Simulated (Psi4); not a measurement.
# r2SCAN/def2-TZVPP (core potential) run of CsCl (SMILES [Cl][Cs])

Aim: the vertical ionisation energy of CsCl at r2SCAN/def2-TZVPP (core potential), from 2 runs. 

The calculation is run with Psi4 1.11.

2 further runs of the same task are left out: 1 that didn't finish, 1 set aside as unsound or not needed.

## (1) The molecule

The species is CsCl (2 atoms), meant as a singlet with charge 0. SMILES: `[Cl][Cs]`. Geometry: the measured bond length.

Bond lengths: Cl1–Cs2 2.906 Å.

## (2) Energy and gradient at r2SCAN/def2-TZVPP (core potential)

The input, job.json:

```json
{
  "schema_name": "qcschema_input",
  "schema_version": 1,
  "molecule": {
    "schema_name": "qcschema_molecule",
    "schema_version": 2,
    "symbols": ["Cl", "Cs"],
    "geometry": [0.0, 0.0, 0.0, 0.0, 0.0, 5.49205812],
    "molecular_charge": 0,
    "molecular_multiplicity": 1,
    "fix_symmetry": "c1",
    "fix_com": true,
    "fix_orientation": true
  },
  "driver": "gradient",
  "model": {
    "method": "r2scan",
    "basis": "def2-TZVPP"
  },
  "keywords": {
    "reference": "rks",
    "puream": true,
    "e_convergence": 1e-09,
    "d_convergence": 1e-08,
    "scf_type": "pk",
    "dft_radial_points": 99,
    "dft_spherical_points": 590,
    "scf_properties": ["MAYER_INDICES", "WIBERG_LOWDIN_INDICES", "DIPOLE"]
  }
}
```

Started as:

```bash
psi4 --qcschema job.json -n 1 --memory 1600MB
```

stdout:

```text
[...]
    !!!  WARNING: ECP capability is in beta. Please check occupations closely.  !!!
[...]
  Running in c1 symmetry.
[...]
  Nuclear repulsion =   27.858408752600745
[...]
  Multiplicity = 1
[...]
  Nalpha       = 13
  Nbeta        = 13
[...]
    Number of basis functions: 78
[...]
   @RKS iter   1:  -480.32704038974185   -4.77680e-01   6.03587e-03 ADIIS/DIIS
[...]
   @RKS iter  10:  -480.43152212348991   -4.32010e-11   7.73797e-09 DIIS
[...]
    Orbital Energies [Eh]
    ---------------------
    Doubly Occupied:
       1A   -101.042943     2A     -9.219872     3A     -6.957914
       4A     -6.957914     5A     -6.957869     6A     -1.018591
       7A     -0.631167     8A     -0.510905     9A     -0.510905
      10A     -0.497984    11A     -0.185139    12A     -0.183189
      13A     -0.183189
[...]
  @RKS Final Energy:  -480.43152212348991
   => Energetics <=
    Nuclear Repulsion Energy =             27.8584087526007451
    One-Electron Energy =                -726.8446426548329100
    Two-Electron Energy =                 250.0791083011259843
    DFT Exchange-Correlation Energy =     -31.5243965223837641
    Empirical Dispersion Energy =           0.0000000000000000
    VV10 Nonlocal Energy =                  0.0000000000000000
    Total Energy =                       -480.4315221234899127
[...]
 Multipole Moments:
 ------------------------------------------------------------------------------------
     Multipole            Electronic (a.u.)      Nuclear  (a.u.)        Total (a.u.)
 ------------------------------------------------------------------------------------
 L = 1.  Multiply by 2.5417464519 to convert [e a0] to [Debye]
 Dipole X            :         -0.0000001            0.0000000           -0.0000001
 Dipole Y            :          0.0000000            0.0000000            0.0000000
 Dipole Z            :        -45.4313179           49.4285231            3.9972052
 Magnitude           :                                                    3.9972052
[...]
  -Total Gradient:
     Atom            X                  Y                   Z
    ------   -----------------  -----------------  -----------------
       1        0.000000000635    -0.000000000298     0.001897289843
       2       -0.000000000560     0.000000000263    -0.001926459362
[...]
```

The result, in JSON:

```text
{
 "driver": "gradient",
 "model": {
  "method": "r2scan",
  "basis": "def2-TZVPP"
 },
 "success": true,
 "return_result": [6.345931908571628e-10, -2.9791917556359076e-10, 0.0018972898427159143, -5.603221019710199e-10, 2.6335978164597244e-10, -0.0019264593621182123],
 "properties": {
  "calcinfo_nbasis": 78,
  "calcinfo_nmo": 78,
  "calcinfo_nalpha": 13,
  "calcinfo_nbeta": 13,
  "calcinfo_natom": 2,
  "nuclear_repulsion_energy": 27.858408752600745,
  "return_energy": -480.4315221234899,
  "return_gradient": [6.345931908571628e-10, -2.9791917556359076e-10, 0.0018972898427159143, -5.603221019710199e-10, 2.6335978164597244e-10, -0.0019264593621182123],
  "scf_one_electron_energy": -726.8446426548329,
  "scf_two_electron_energy": 250.07910830112598,
  "scf_xc_energy": -31.524396522383764,
  "scf_dipole_moment": [-7.197839749782074e-08, 3.369169792754806e-08, 3.997205170158132],
  "scf_total_energy": -480.4315221234899,
  "scf_total_gradient": [6.345931908571628e-10, -2.9791917556359076e-10, 0.0018972898427159143, -5.603221019710199e-10, 2.6335978164597244e-10, -0.0019264593621182123],
  "scf_iterations": 10
 }
}
```

Run time: 7.5 s. Hardware: 1 thread of Intel Xeon 6975P-C (Granite Rapids), shared host; peak memory 0.78 GiB.

## (3) The doublet cation: the energy at U-r2SCAN/def2-TZVPP (core potential)

The input, clcs.json:

```json
{
 "schema_name": "qcschema_input",
 "schema_version": 1,
 "molecule": {
  "schema_name": "qcschema_molecule",
  "schema_version": 2,
  "symbols": ["Cl", "Cs"],
  "geometry": [0.0, 0.0, 0.0, 0.0, 0.0, 5.49205812],
  "molecular_charge": 1,
  "molecular_multiplicity": 2,
  "fix_symmetry": "c1"
 },
 "driver": "energy",
 "model": {
  "method": "r2scan",
  "basis": "def2-TZVPP"
 },
 "keywords": {
  "reference": "uks",
  "puream": true,
  "e_convergence": 1e-09,
  "d_convergence": 1e-08,
  "scf_type": "pk",
  "dft_radial_points": 99,
  "dft_spherical_points": 590,
  "maxiter": 200,
  "scf_properties": ["DIPOLE", "LOWDIN_CHARGES", "QUADRUPOLE"]
 }
}
```

Started as:

```bash
psi4 --qcschema clcs.json -n 1 --memory 1600MB
```

stdout:

```text
[...]
    !!!  WARNING: ECP capability is in beta. Please check occupations closely.  !!!
[...]
  Running in c1 symmetry.
[...]
  Nuclear repulsion =   27.858408752600745
[...]
  Multiplicity = 2
[...]
  Nalpha       = 13
  Nbeta        = 12
[...]
    Number of basis functions: 78
[...]
   @UKS iter   1:  -480.09554078376016   -2.46134e-01   3.19892e-03 DIIS/ADIIS
[...]
   @UKS iter  10:  -480.11502724111574   -1.81899e-12   5.18167e-09 DIIS
[...]
   @S^2 Observed:                7.558036684E-01
[...]
    Orbital Energies [Eh]
    ---------------------
    Alpha Occupied:
       1A   -101.419231     2A     -9.591828     3A     -7.347642
       4A     -7.324969     5A     -7.324902     6A     -1.201913
       7A     -0.996609     8A     -0.694751     9A     -0.690706
      10A     -0.689426    11A     -0.570319    12A     -0.506961
      13A     -0.502521
    Alpha Virtual:
      14A     -0.163311    15A     -0.125623    16A     -0.122395
      17A     -0.122380    18A     -0.120674    19A     -0.103710
      20A     -0.095071    21A     -0.093595    22A     -0.089672
      23A     -0.055663    24A     -0.047074    25A     -0.045262
[...]
  @UKS Final Energy:  -480.11502724111574
   => Energetics <=
    Nuclear Repulsion Energy =             27.8584087526007451
    One-Electron Energy =                -719.0750754328789753
    Two-Electron Energy =                 242.3603918789176248
    DFT Exchange-Correlation Energy =     -31.2587524397552201
    Empirical Dispersion Energy =           0.0000000000000000
    VV10 Nonlocal Energy =                  0.0000000000000000
    Total Energy =                       -480.1150272411157403
[...]
 Multipole Moments:
 ------------------------------------------------------------------------------------
     Multipole            Electronic (a.u.)      Nuclear  (a.u.)        Total (a.u.)
 ------------------------------------------------------------------------------------
 L = 1.  Multiply by 2.5417464519 to convert [e a0] to [Debye]
 Dipole X            :          0.0000004            0.0000000            0.0000004
 Dipole Y            :          0.0000037            0.0000000            0.0000037
 Dipole Z            :         64.2597161          -63.6205595            0.6391566
 Magnitude           :                                                    0.6391566
 L = 2.  Multiply by 1.3450342976 to convert [e a0^2] to [Debye ang]
 Quadrupole XX       :        -21.7460336            0.0000000          -21.7460336
 Quadrupole XY       :          0.1724920            0.0000000            0.1724920
[...]
```

The result, in JSON:

```text
{
 "driver": "energy",
 "model": {
  "method": "r2scan",
  "basis": "def2-TZVPP"
 },
 "success": true,
 "return_result": -480.11502724111574,
 "properties": {
  "calcinfo_nbasis": 78,
  "calcinfo_nmo": 78,
  "calcinfo_nalpha": 13,
  "calcinfo_nbeta": 12,
  "calcinfo_natom": 2,
  "nuclear_repulsion_energy": 27.858408752600745,
  "return_energy": -480.11502724111574,
  "scf_one_electron_energy": -719.075075432879,
  "scf_two_electron_energy": 242.36039187891762,
  "scf_xc_energy": -31.25875243975522,
  "scf_dipole_moment": [4.1031110305717785e-07, 3.727175642106446e-06, 0.6391565751151802],
  "scf_total_energy": -480.11502724111574,
  "scf_iterations": 10
 }
}
```

Wall time 8.7 s (1 thread of Intel Xeon 6975P-C (Granite Rapids), shared host); peak memory 0.78 GiB.

## (4) Outcome

At r2SCAN/def2-TZVPP (core potential):

| quantity | value |
| --- | --- |
| singlet CsCl: total energy | -480.43152 Eh |
| singlet CsCl: dipole moment | 10.16 D |
| singlet CsCl: HOMO energy | -4.98 eV |
| singlet CsCl: LUMO energy | -0.92 eV |
| singlet CsCl: HOMO–LUMO gap | 4.07 eV |
| singlet CsCl: largest force on an atom | 0.099 eV/Å |
| doublet cation: total energy | -480.11503 Eh |
| doublet cation: HOMO energy (highest over α and β) | -13.26 eV |
| doublet cation: LUMO energy (lowest over α and β) | -12.12 eV |
| doublet cation: ⟨S²⟩ | 0.756 |
| vertical ionisation energy (to the doublet cation) | 8.612 eV |

In words: The vertical ionisation energy comes to 8.61 eV (199 kcal/mol). The negative HOMO energy of the first species, 4.98 eV, lies 3.63 eV below that difference.
